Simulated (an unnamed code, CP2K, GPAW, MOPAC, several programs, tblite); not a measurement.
Many methods on one cell: GaBSb2 (ordering on zincblende)

An ordered 4-atom cell of GaBSb2 on the zincblende lattice (R3m), relaxed with r2SCAN in the unnamed code, was computed with several methods. The symmetry is R3m (No. 160, trigonal); conventional cell a = 4.021 Å, c = 19.983 Å, 23.32 Å³ an atom. B has 4 Sb at 2.28–2.42 Å; Ga has 4 Sb at 2.55–2.63 Å; Sb has 3 B at 2.42 Å and 1 Ga at 2.63 Å; Sb has 1 B at 2.28 Å and 3 Ga at 2.55 Å. These are computed values for a spin-unpolarised cell that may be hypothetical; none is a measurement.

```
B Ga Sb
1.0
     2.01052    1.16078    6.66085
    -2.01052    1.16078    6.66085
     0.00000   -2.32155    6.66085
B Ga Sb
1 1 2
Direct
  0.99903 0.99903 0.99903
  0.49892 0.49892 0.49892
  0.36736 0.36736 0.36736
  0.88469 0.88469 0.88469
```

Gaps and times are for a single point on this cell; volume and bulk modulus come from each method's own relaxation or energy curve at fixed shape, which is too stiff where a cell has free coordinates or axes. Times are rough, from shared hosts (Arm Neoverse N1), and each method has its own mesh and cell size. A double dagger marks a value from a curve with shape and coordinates held. PM7 (MOPAC): levels, charges or heat of formation failed a check of plausibility, so no values are given. PM7 (MOPAC), GFN1-xTB (tblite) treat a cluster of cells at its zone centre, which samples few k points: where these miss a band edge, the gap comes out too large for that reason alone. Gaps from k meshes are read at a limited set of points (mesh, symmetry points, PBE's band edges), so each method's own least gap may be somewhat smaller. xTB and the PM methods were fitted mostly to molecules, and can miss a solid's gap by electronvolts. Minimal bases can be far off for gaps. d marks a direct gap, i an indirect one (no mark: not told apart), a dash a value that wasn't computed or didn't pass its checks.

```
                              method              kind      gap (eV)  own volume (Å³/atom)  bulk modulus (GPa)  atoms computed  processor time
light PBE (260 eV and a coarse mesh)  light plane-wave  overlap 0.13                     –                   –               4           5.2 s
                   GFN1-xTB (tblite)     tight binding             0                23.53‡                 84‡             108               –
              PBE/single zeta (GPAW)       small basis             0                     –                   –               4               –
                                 PBE         semilocal  overlap 0.17                 23.89                 63‡               4            37 s
                      PBE/SZV (CP2K)       small basis        0.53 d                     –                   –               4               –
                         PM7 (MOPAC)    semi-empirical             –                     –                   –             108               –
                              r2SCAN         semilocal  overlap 0.07                 23.32                 71‡               4            92 s
                     PBE/DZVP (CP2K)       small basis  overlap 0.09                     –                   –               4               –
```

Volumes against r2SCAN's: PBE +2.5 %.

Runs without a result: GFN2-xTB (tblite) (single point).

With PBE and r2SCAN the bands overlap or touch, or nearly. Semilocal functionals can close a real gap, so this doesn't show a metal; small gaps of other methods may in turn close between the points read or with spin-orbit coupling, and the solid may be a semimetal.

No spin-orbit coupling is included; it can move band edges with weight on the heavy atoms by tenths of an eV.
